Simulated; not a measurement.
# Ru5 slab, Ru20 slab: relaxing the atoms and single point

Aim: for Ru5 slab, Ru20 slab, 2 runs in a chain (relaxing the atoms and single point).

Computed with an electronic-structure code (DFT PBE, scalar-relativistic, plane waves, PAW, unless a step's input says otherwise).

## 1. The starting structure

The structure is hexagonal, space group P-6m2 (No. 187). The conventional cell has a = 2.706 Å, b = 2.706 Å, c = 25.964 Å, α = 90.00°, β = 90.00°, γ = 120.00°. Around Ru (site symmetry 3m) lie 9 Ru at 2.65 to 2.71 Å. Ru (site symmetry 3m) has 12 Ru at 2.65 to 2.71 Å as nearest neighbours. Around Ru (site symmetry -6m2) lie 12 Ru at 2.65 to 2.71 Å.

As a file:

```
Ru
1.0
     2.70600    0.00000    0.00000
     1.35300    2.34346    0.00000
     0.00000    0.00000   25.96400
Ru
5
Direct
  0.00000 0.00000 0.33508
  0.33333 0.33333 0.41754
  0.00000 0.00000 0.50000
  0.33333 0.33333 0.58246
  0.00000 0.00000 0.66492
```

## 2. Relaxing the atoms: Ru5 slab, no spin

input.yaml

```yaml
crystal:
  lattice:
    - [2.706, 0.0, 0.0]
    - [1.353, 2.3434647426, 0.0]
    - [0.0, 0.0, 25.964]
  atoms:
    - { symbol: Ru, position: [0.0, 0.0, 0.3350793406] }
    - { symbol: Ru, position: [0.3333333333, 0.3333333333, 0.4175396703] }
    - { symbol: Ru, position: [0.0, 0.0, 0.5] }
    - { symbol: Ru, position: [0.3333333333, 0.3333333333, 0.5824603297] }
    - { symbol: Ru, position: [0.0, 0.0, 0.6649206594] }
scf:
  occupations: { method: gaussian, width: 0.1 }
output:
  forces: true
  stress: false
  efg: {}
  write_density: true
  write_potential: true
  elf: true
  volumetric_format: npy
hamiltonian:
  xc: pbe
efield:
  axis: 3
  dipole_correction: true
kpoints:
  mp_grid: { grid: [16, 16, 1] }
relax:
  f_tol: 0.01
```

On the command line:

```sh
dft run input.yaml --threads 8 --pin off --max-ram 20480MiB --backend cpu --events-out ev --progress --plain --runs-dir out
```

The log of the run, shortened:

```text
Warning: RAYON_NUM_THREADS=8 ignored (pool sized by the plan → 8); use --threads N
Ru: output.efg is read without spin–orbit coupling, which moves field gradients at and beside such atoms by some per cent and up to a factor of two; PAW files take it under magnetization.noncollinear and magnetization.spin_orbit
[...]
Pseudopotentials: kind: paw
Pseudopotential: Ru, paw, valence charge 16, recommended cutoff 420 eV (normal), Ru.paw
Functional definition: PBE
[...]
Crystal: 5 atoms, lattice volume = 164.649 Å³
Basis set: ecut = 420 eV, 3225 PW (Γ), exchange–correlation on 40×40×360 points (8 copies of the dense FFT grid, shifted against one another)
Bands: 48, of which v1, the nominal top of the filled ones, is band 40 counted from 1 (39 counted from 0)
Symmetry: 6 space group operations
k-points: 30 of 256 (time reversal used)
[...]
SCF iter   1: F=—  HF=-29391.333857 eV  |F-HF|=—  |Δ(HF+E_count)|=         —  Δρ=1.00e-2  dr2=1.23e0  ethr=1.77e-3  p=0.000 e·Å  D=5.76e-14 V/Å  ΔV_dip=-0.00 eV  dr2_dipole=4.49e-8  V_vac-E_F(+/−)=4.71/4.71 eV  ⟨swp⟩=7.6  Hψ=6017  notcnv=0
[...]
relax step   1: F+E_penalty+E_count = -29391.31278614 eV  Δ(F+E_penalty+E_count) = +0.000e0 eV  max|allowed force component| = 6.954e-1 eV/Å  Δτ_max = 0.0000 Å  (6 SCF iters, dr2 threshold 2.50e-6 eV, accepted)
[...]
relax step   3: F+E_penalty+E_count = -29391.35428561 eV  Δ(F+E_penalty+E_count) = -1.259e-2 eV  max|allowed force component| = 3.929e-2 eV/Å  Δτ_max = 0.0365 Å  (5 SCF iters, dr2 threshold 9.23e-6 eV, accepted)
[...]
WARN: The input density's exchange-correlation potential varies sharply where the density is thin. Do not read a vacuum level from v_tot or v_xc, or from such a field of the output density. On a cell that repeats whose density bears no net charge and no dipole along the vacuum's axis use [...]
Levels:          The Fermi level and band energies are counted from a zero that moves with the ramp; work functions are not
[...]
--- Forces (eV/Å), atoms counted from 1 ---
  atom   1  Ru     0.00000000     0.00000000     0.00123390
  atom   2  Ru     0.00000000     0.00000000    -0.00986241
  atom   3  Ru     0.00000000    -0.00000000     0.00000008
  atom   4  Ru     0.00000000     0.00000000     0.00986193
  atom   5  Ru    -0.00000000     0.00000000    -0.00123368
[...]
--- PAW observables at the nuclei: V_zz in 10²¹ V/m², potentials from the cell's mean, atoms counted from 1 ---
  atom   1  Ru V_zz =   +11.688882   η = 0.0000   by run symmetry: allowed
            electrostatic potential = -6787.693208 V   contact ρ = none
  atom   2  Ru V_zz =    -0.838522   η = 0.0000   by run symmetry: allowed
            electrostatic potential = -6787.334472 V   contact ρ = none
  atom   3  Ru V_zz =    +0.327392   η = 0.0000   by run symmetry: allowed
            electrostatic potential = -6787.505186 V   contact ρ = none
[...]
            electrostatic potential = -6787.334469 V   contact ρ = none
[...]
            electrostatic potential = -6787.693203 V   contact ρ = none
--- Band table (eV; the first three rows and the last of 30) ---
[...]
--- Relaxed structure (4 steps of the walk, 4 accepted, 0 SCFs on fresh bases) ---
  F+E_penalty+E_count = -29391.35439585 eV   max|allowed force component| = 9.862e-3 eV/Å
  atoms:
    - { symbol: Ru, position: [-5.318509974297989e-18, -7.40148683072667e-18, 0.336772746381969] }
    - { symbol: Ru, position: [0.33333333333333337, 0.3333333333333333, 0.4167540623455665] }
    - { symbol: Ru, position: [-7.401487364541023e-18, -7.401486830726671e-18, 0.4999999995660229] }
    - { symbol: Ru, position: [0.33333333333333337, 0.3333333333333333, 0.58324593870878] }
    - { symbol: Ru, position: [-9.484464450241972e-18, -7.40148683072667e-18, 0.6632272529976615] }
```

It took 9.7 s on 8 threads of Arm Neoverse V2, shared host; peak memory 0.79 GiB.

The steps of the relaxation:

```csv
step,energy from step 1 (eV/cell),largest force component (eV/Å)
1,0.0000,0.6954
2,-0.0289,0.3842
3,-0.0415,0.0393
4,-0.0416,0.0099
```

Step 1 is the start.

A dipole layer in the vacuum cancels the field that periodic copies would set up if the slab's two faces differ.

Density in the ac plane at y = 1.000 (fractional), which holds Ru.

Ten even steps from '0' (0.00 e/Å³) to '9' (10.10 e/Å³):
```
000000
000000
000000
000000
000000
000000
850005
000100
000000
971017
000000
000100
850005
000000
000000
000000
000000
000000
000000
000000
```
Columns run along a and rows up along c, over one cell in 6 and 20 even steps from the bottom left corner. Atoms in the plane (fractional): Ru at (1.00, 0.34), Ru at (1.00, 0.50), Ru at (1.00, 0.66).

ELF in the same plane.

Ten even steps from ' ' (0.00) to '@' (0.65):
```
            
            
            
            
    ......  
==----==----
%%@@======@@
==----++----
======--====
::@@++==++@@
======--====
==----++----
%%@@======@@
==----==----
    ......  
            
            
            
            
            
```
Columns run along a and rows up along c, over one cell in 6 and 20 even steps from the bottom left corner. Atoms in the plane (fractional): Ru at (1.00, 0.34), Ru at (1.00, 0.50), Ru at (1.00, 0.66).

Both are smooth PAW fields of the valence electrons: close to the nuclei they are not physical.

## 3. Single point

It takes the final geometry of step 2: a supercell is built.

input.yaml

```yaml
crystal:
  lattice:
    - [5.412, 0.0, 0.0]
    - [2.706, 4.6869294852, 0.0]
    - [0.0, 0.0, 25.964]
  atoms:
    - { symbol: Ru, position: [0.5, 0.5, 0.3367727464] }
    - { symbol: Ru, position: [0.5, 0.0, 0.3367727464] }
    - { symbol: Ru, position: [0.0, 0.5, 0.3367727464] }
    - { symbol: Ru, position: [0.0, 0.0, 0.3367727464] }
    - { symbol: Ru, position: [0.1666666667, 0.1666666667, 0.4167540623] }
    - { symbol: Ru, position: [0.1666666667, 0.6666666667, 0.4167540623] }
    - { symbol: Ru, position: [0.6666666667, 0.1666666667, 0.4167540623] }
    - { symbol: Ru, position: [0.6666666667, 0.6666666667, 0.4167540623] }
    - { symbol: Ru, position: [0.5, 0.5, 0.4999999996] }
    - { symbol: Ru, position: [0.5, 0.0, 0.4999999996] }
    - { symbol: Ru, position: [0.0, 0.5, 0.4999999996] }
    - { symbol: Ru, position: [0.0, 0.0, 0.4999999996] }
    - { symbol: Ru, position: [0.1666666667, 0.1666666667, 0.5832459387] }
    - { symbol: Ru, position: [0.1666666667, 0.6666666667, 0.5832459387] }
    - { symbol: Ru, position: [0.6666666667, 0.1666666667, 0.5832459387] }
    - { symbol: Ru, position: [0.6666666667, 0.6666666667, 0.5832459387] }
    - { symbol: Ru, position: [0.5, 0.5, 0.663227253] }
    - { symbol: Ru, position: [0.5, 0.0, 0.663227253] }
    - { symbol: Ru, position: [0.0, 0.5, 0.663227253] }
    - { symbol: Ru, position: [0.0, 0.0, 0.663227253] }
  defects:
    - { substitution: { at: 16, symbol: Ru_h } }
    - { substitution: { at: 17, symbol: Ru_h } }
    - { substitution: { at: 18, symbol: Ru_h } }
    - { substitution: { at: 19, symbol: Ru_h } }
    - { substitution: { at: 12, symbol: Ru_h } }
    - { substitution: { at: 13, symbol: Ru_h } }
    - { substitution: { at: 14, symbol: Ru_h } }
    - { substitution: { at: 15, symbol: Ru_h } }
    - { substitution: { at: 8, symbol: Ru_h } }
    - { substitution: { at: 9, symbol: Ru_h } }
    - { substitution: { at: 10, symbol: Ru_h } }
    - { substitution: { at: 11, symbol: Ru_h } }
scf:
  occupations: { method: gaussian, width: 0.1 }
output:
  forces: true
  stress: false
  core_levels: { shells: { Ru_h: "3d" }, counted_from: fermi_level }
hamiltonian:
  xc: pbe
efield:
  axis: 3
  dipole_correction: true
kpoints:
  mp_grid: { grid: [8, 8, 1] }
```

On the command line:

```sh
dft run input.yaml --threads 8 --pin off --max-ram 20480MiB --backend cpu --events-out ev --progress --plain --runs-dir out
```

The log of the run, shortened:

```text
Warning: RAYON_NUM_THREADS=8 ignored (pool sized by the plan → 8); use --threads N
[...]
[... 3 set-up lines as earlier in the session ...]
[...]
Crystal: 20 atoms, lattice volume = 658.594 Å³
Basis set: ecut = 420 eV, 12813 PW (Γ), exchange–correlation on 80×80×360 points (8 copies of the dense FFT grid, shifted against one another)
Bands: 192, of which v1, the nominal top of the filled ones, is band 160 counted from 1 (159 counted from 0)
Symmetry: 24 space group operations
Space group: P3m1 (ITA 156), of the structure as read, at distance tolerance 8.7e-5 Å
k-points: 10 of 64 (time reversal used)
[...]
  atom   7  Ru       0.00000000     0.00000000    -0.00989953
  atom   8  Ru       0.00000000    -0.00000000    -0.00989953
[...]
--- Band table (eV; the first three rows and the last of 10) ---
[...]
--- Core levels from the Fermi level (as output.core_levels.counted_from types it; a hole's nearest image at 5.4 Å) ---
  the holes have no spin: the levels are from a Fermi level or over no gap that is told, and spin could raise a moment that the run has not. Unless the cell is a magnet or has open f shells, set output.core_levels.add_spin: always
  atom         alike  shell      binding/eV   shift/eV difference/eV images/eV   SCF
  Ru_h 8           4     3d         279.417     +0.000       279.417         –    11
  Ru_h 12          4     3d         279.567     +0.150       279.567         –    11
  Ru_h 16          4     3d         279.073     -0.345       279.073         –    11
  the dataset of Ru_h with a 3d hole: scattering error 0.002 eV; free atom: scalar-relativistic, large and small components
  the two lines of Ru_h's 3d: 3d3/2 +2.497 eV and 3d5/2 -1.665 eV off its levels, 2 : 3 in strength
```

Wall time 95 s (8 threads of Arm Neoverse V2, shared host); peak memory 4.6 GiB.

## 4. Summary of results

| step | system | k mesh | energy (eV) | gap on the mesh (eV) | time |
| --- | --- | --- | --- | --- | --- |
| 2 | Ru5 slab | 16×16×1 | -29391.338 | 0.00 | 9.7 s |
| 3 | Ru20 slab | 8×8×1 | -117565.352 | 0.00 | 95 s |

Totals of different systems or levels have different zeros; only balanced differences at one level mean anything.

What this shows: The values hold for the settings typed; their convergence was not tested in this session.
